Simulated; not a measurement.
# C2H6BO: rigid scan of one bond length from a Python script

How does the energy of C2H6BO change as one bond is stretched? Wanted for C2H6BO: a rigid scan of one bond length. SMILES: C[B]OC.

Computed with the Python package of the program. Level of theory: Hartree-Fock/cc-pVDZ.

## (1) Starting point

Bond lengths: C1–B2 1.556 Å, B2–O3 1.456 Å, O3–C4 1.504 Å, C1–H5 1.138 Å, C1–H6 1.181 Å, C1–H7 1.103 Å, C4–H8 1.087 Å, C4–H9 1.064 Å, C4–H10 1.156 Å. Angles: C1–B2–O3 118.6°, B2–C1–H5 111.0°, B2–C1–H6 108.7°, B2–C1–H7 113.8°, H5–C1–H6 104.8°, H5–C1–H7 110.8°, H6–C1–H7 107.2°, B2–O3–C4 108.0°, O3–C4–H8 107.5°, O3–C4–H9 112.1°, O3–C4–H10 106.6°, H8–C4–H9 111.7°, H8–C4–H10 108.0°, H9–C4–H10 110.7°.

Input file c2h6bo.xyz:

```xyz
10

C    -0.78270    1.19580   -0.81250
B    -1.05250    0.04100    0.19430
O    -0.35070   -1.22160    0.01220
C     0.93880   -1.15230    0.78330
H    -1.10250    0.90310   -1.86520
H    -1.47250    2.11230   -0.53090
H     0.25930    1.55810   -0.80560
H     1.44520   -2.10650    0.65990
H     1.54900   -0.33970    0.46960
H     0.65180   -1.04140    1.89780
```

## (2) Script

run_scan.py reads:

```python
# -*- coding: utf-8 -*-
import dft as az
import numpy as np

geometry = az.Crystal.molecule_from_extxyz("c2h6bo.xyz")

symbols = [site.symbol for site in geometry.cartesian_sites]
start = np.array([site.position_ang for site in geometry.cartesian_sites])
axis = (start[0] - start[1]) / np.linalg.norm(start[0] - start[1])
moving = [0, 4, 5, 6]
lengths, energies = [1.32, 1.43, 1.56, 1.71, 1.94, 2.33, 2.8, 3.42], []
for length in lengths:
    xyz = start.copy()
    xyz[moving] += (length - np.linalg.norm(start[0] - start[1])) * axis
    point = az.Crystal.molecule()
    for symbol, place in zip(symbols, xyz):
        point = point.atom(symbol, place.tolist())
    job = point.calculation().basis(gaussian="cc-pVDZ").functional("hf").spin("collinear", total=1)
    rep = job.run(threads=1).report
    energies.append(rep["free_energy_ev"])
    print(f"r = {length:6.3f} A  E = {energies[-1]:.5f} eV  <S^2> = {abs(rep['mean_field']['state']['spin_squared']):.3f}")

print("energy above the lowest point (eV):", [round(e - min(energies), 3) for e in energies])
```

## (3) The run

On the command line:

```
$ python run_scan.py
```

Standard output:

```text
r =  1.320 A  E = -4862.18896 eV  <S^2> = 0.753
r =  1.430 A  E = -4863.12172 eV  <S^2> = 0.753
r =  1.560 A  E = -4863.45819 eV  <S^2> = 0.753
r =  1.710 A  E = -4863.28604 eV  <S^2> = 0.754
r =  1.940 A  E = -4862.54463 eV  <S^2> = 0.765
r =  2.330 A  E = -4861.43765 eV  <S^2> = 0.899
r =  2.800 A  E = -4861.13807 eV  <S^2> = 0.896
r =  3.420 A  E = -4861.15148 eV  <S^2> = 0.832
energy above the lowest point (eV): [1.269, 0.336, 0.0, 0.172, 0.914, 2.021, 2.32, 2.307]
```

Run time: 18 s. Hardware: 1 thread of Arm Neoverse V1, shared host; peak memory 0.22 GiB.

## (4) What each run gave

The 8 runs, in the order started:

```
run  distance (Å)  energy from run 3 (eV)  <S²>  SCF cycles  CPU time (s)
  1          1.32                  1.2692  0.75          14           1.1
  2          1.43                  0.3365  0.75          14           1.1
  3          1.56                  0.0000  0.75          14           1.1
  4          1.71                  0.1722  0.75          14           1.2
  5          1.94                  0.9136  0.76          15           1.2
  6          2.33                  2.0205  0.90          66           2.2
  7          2.80                  2.3201  0.90         122           3.2
  8          3.42                  2.3067  0.83         220           5.8
```

## (5) Results

| quantity | value |
| --- | --- |
| runs compared | 8 |
| range of energy | 2.320 eV |
| lowest point, distance (Å) | 1.56 |

**Reading.** The lowest point, at 1.56, lies inside the range. The ends stand 1.27 and 2.31 eV above it. The distance scanned is the script's pair 1, 0. In CPU time, run 8 (distance 3.42) cost about 5.3 times as much as run 1 (distance 1.32). Reading the output:
- The rest of the molecule is held rigid at a force-field or estimated start geometry, and the basis set is modest; single-reference methods fail as a bond breaks.
